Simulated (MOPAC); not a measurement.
# BH5Se (SMILES [BH3-][SeH2+]): PM7

What is the vertical ionisation energy of BH5Se at PM7? 

Program for the calculation: MOPAC 23.2.5.

6 further runs of the same task are left out: 2 that didn't finish, 4 set aside as unsound or not needed.

## Step 1: The system as given

BH5Se has 7 atoms, charge 0, and is taken as a singlet. SMILES: `[BH3-][SeH2+]`. The shape was relaxed beforehand at PM7.

Bond lengths: B1–Se2 2.049 Å, B1–H3 1.188 Å, B1–H4 1.190 Å, B1–H5 1.190 Å, Se2–H6 1.473 Å, Se2–H7 1.473 Å. Angles: B1–Se2–H6 98.3°, B1–Se2–H7 98.3°, Se2–B1–H3 119.4°, Se2–B1–H4 114.3°, Se2–B1–H5 114.3°, H6–Se2–H7 94.0°, H3–B1–H4 102.5°, H3–B1–H5 102.5°, H4–B1–H5 101.7°.

## Step 2: Vibrational wavenumbers at PM7

Input file calc.mop:

```
PM7 FORCE THERMO(200,600,200) AUX(PRECISION=9) THREADS=1
BH5Se

B -0.587788 1 -0.373507 1 -0.450892 1
Se 1.028364 1 0.786793 1 0.039597 1
H -1.107411 1 -1.033740 1 0.388617 1
H -0.376906 1 -1.169956 1 -1.309846 1
H -1.505607 1 0.233171 1 -0.905096 1
H 0.489121 1 1.394961 1 1.268369 1
H 1.808682 1 -0.231334 1 0.764239 1
```

Run with:

```
$ mopac calc.mop
```

calc.out:

```text
MOPAC v23.2.5
PM7 CALCULATION RESULTS
[...]
           Empirical Formula: H5 B Se  =     7 atoms
      MOLECULAR POINT GROUP   :   Cs
[...]
 DIPOLE           X         Y         Z       TOTAL
 POINT-CHG.     4.215     0.377     0.006     4.232
 HYBRID         0.370     1.228     0.019     1.282
 SUM            4.585     1.605     0.026     4.858
          GRADIENT NORM =   0.04954
[...]
          ZERO POINT ENERGY      26.648 KCAL/MOL
[...]
 FREQUENCY           173.23         Se2 -- H 7         +24.7% (185.4%)      1.0%
[...]
 FREQUENCY           437.11         B 1 -- Se2         +29.3% (128.2%)     99.6%
[...]
 FREQUENCY          2293.09         Se2 -- H 6         +50.0% ( 70.4%)     99.4%
[...]
 FREQUENCY          2557.98         B 1 -- H 5         +39.7% ( 62.6%)     95.2%
[...]
 FREQUENCY          2588.09         B 1 -- H 4         +49.0% ( 71.5%)     96.1%
[...]
 FREQUENCY          2598.14         B 1 -- H 3         +76.9% ( 89.6%)     99.1%
[...]
   TEMP. (K)   PARTITION FUNCTION   H.O.F.    ENTHALPY  HEAT CAPACITY ENTROPY
                                   KCAL/MOL   CAL/MOLE    CAL/K/MOL  CAL/K/MOL
 298.00  VIB.     0.2844D+01                  1166.8405     9.9071     5.9924
         ROT.     0.1272D+05                   888.2803     2.9808    21.7612
         INT.     0.3616D+05                  2055.1208    12.8879    27.7536
         TRA.     0.8925D+27                  1480.4672     4.9680    39.5569
         TOT.                       -1.723    3535.5880    17.8559    67.3105
 200.00  VIB.     0.1599D+01                   395.7165     5.6666     2.9110
         ROT.     0.6992D+04                   596.1613     2.9808    20.5725
[...]
           FORCE CONSTANT IN CARTESIAN COORDINATES (Millidynes/A)
    ATOM   CHEMICAL       X               Y               Z
   NUMBER   SYMBOL  FORCE CONSTANT  FORCE CONSTANT  FORCE CONSTANT
      1       B        3.328006        5.059314        5.033697
      2      Se        1.711812        3.465983        3.470202
      3       H        1.048034        2.852362        0.208914
      4       H        0.811633        1.046506        2.236560
      5       H        0.811818        0.966308        2.316574
      6       H        0.282474        1.515690        1.749856
      7       H        0.282525        1.429586        1.835908
[...]
 * JOB ENDED NORMALLY *
[...]
```

Wall time 0.08 s (1 thread of Arm Neoverse V2, shared host).

## Step 3: The doublet cation: a single-point energy at PM7

Input file run.mop:

```
PM7 CHARGE=1 1SCF UHF DISP DOUBLET AUX(PRECISION=6) T=10M THREADS=1
BH5Se charge 1

B -0.587788 1 -0.373507 1 -0.450892 1
Se 1.028364 1 0.786793 1 0.039597 1
H -1.107411 1 -1.033740 1 0.388617 1
H -0.376906 1 -1.169956 1 -1.309846 1
H -1.505607 1 0.233171 1 -0.905096 1
H 0.489121 1 1.394961 1 1.268369 1
H 1.808682 1 -0.231334 1 0.764239 1
```

Run with:

```
$ mopac run.mop
```

run.out:

```text
MOPAC v23.2.5
PM7 CALCULATION RESULTS
[...]
           Empirical Formula: H5 B Se  =     7 atoms
      MOLECULAR POINT GROUP   :   Cs
[...]
     SCF FIELD WAS ACHIEVED
[...]
                              SUM =        225.42968 KCAL/MOL = FINAL HEAT OF FORMATION
          TOTAL ENERGY            =       -272.73503 EV
          ELECTRONIC ENERGY       =       -659.45711 EV
          CORE-CORE REPULSION     =        386.72208 EV
          COSMO AREA              =         91.27 SQUARE ANGSTROMS
          COSMO VOLUME            =         74.64 CUBIC ANGSTROMS
          IONIZATION POTENTIAL    =         15.241566 EV
          ALPHA SOMO LUMO (EV)    =        -15.242 -5.002
          BETA  SOMO LUMO (EV)    =        -15.444 -9.739
          NO. OF ALPHA ELECTRONS  =          7
          NO. OF BETA  ELECTRONS  =          6
          MOLECULAR WEIGHT        =         94.8095         POINT GROUP:  Cs
[...]
                             CARTESIAN COORDINATES
   1    B       -0.587788000    -0.373507000    -0.450892000
   2   Se        1.028364000     0.786793000     0.039597000
   3    H       -1.107411000    -1.033740000     0.388617000
   4    H       -0.376906000    -1.169956000    -1.309846000
   5    H       -1.505607000     0.233171000    -0.905096000
   6    H        0.489121000     1.394961000     1.268369000
   7    H        1.808682000    -0.231334000     0.764239000
           Empirical Formula: H5 B Se  =     7 atoms
      MOLECULAR POINT GROUP   :   Cs
[...]
              NET ATOMIC CHARGES AND DIPOLE CONTRIBUTIONS
  ATOM NO.   TYPE          CHARGE      No. of ELECS.   s-Pop       p-Pop
    1          B          -0.429596        3.4296     0.60344     2.82616
    2         Se           0.986340        5.0137     1.86006     3.15360
    3          H           0.136671        0.8633     0.86333
    4          H           0.086313        0.9137     0.91369
    5          H           0.086808        0.9132     0.91319
    6          H           0.066739        0.9333     0.93326
    7          H           0.066725        0.9333     0.93328
 DIPOLE           X         Y         Z       TOTAL
 POINT-CHG.     1.554     0.903     1.182     2.151
 HYBRID         0.684     0.254     0.971     1.215
 SUM            2.238     1.157     2.154     3.315
[...]
                    (S**2)  =    0.758650
[...]
 * JOB ENDED NORMALLY *
[...]
```

Wall time 0.04 s (1 thread of Arm Neoverse V2, shared host).

## Step 4: Summary of results

Level: PM7.

| quantity | value |
| --- | --- |
| run 2, PM7: heat of formation | -1.7 kcal/mol |
| run 2, PM7: lowest harmonic wavenumber | 173 cm⁻¹ |
| run 2, PM7: highest harmonic wavenumber | 2598 cm⁻¹ |
| run 2, PM7: zero-point energy | 111.5 kJ/mol |
| doublet cation: total energy | -10.02283 Eh |
| doublet cation: HOMO energy (over α and β) | -15.24 eV |
| doublet cation: LUMO energy (over α and β) | -9.74 eV |
| doublet cation: dispersion energy | -0.29 kJ/mol |
| doublet cation: heat of formation | 225.4 kcal/mol |
| doublet cation: ⟨S²⟩ | 0.759 |
| vertical ionisation energy (to the doublet cation) | 9.850 eV |

The vertical ionisation energy comes to 9.85 eV (227 kcal/mol). All 15 modes (run 2, PM7) are real, so the shape is a minimum at this level.
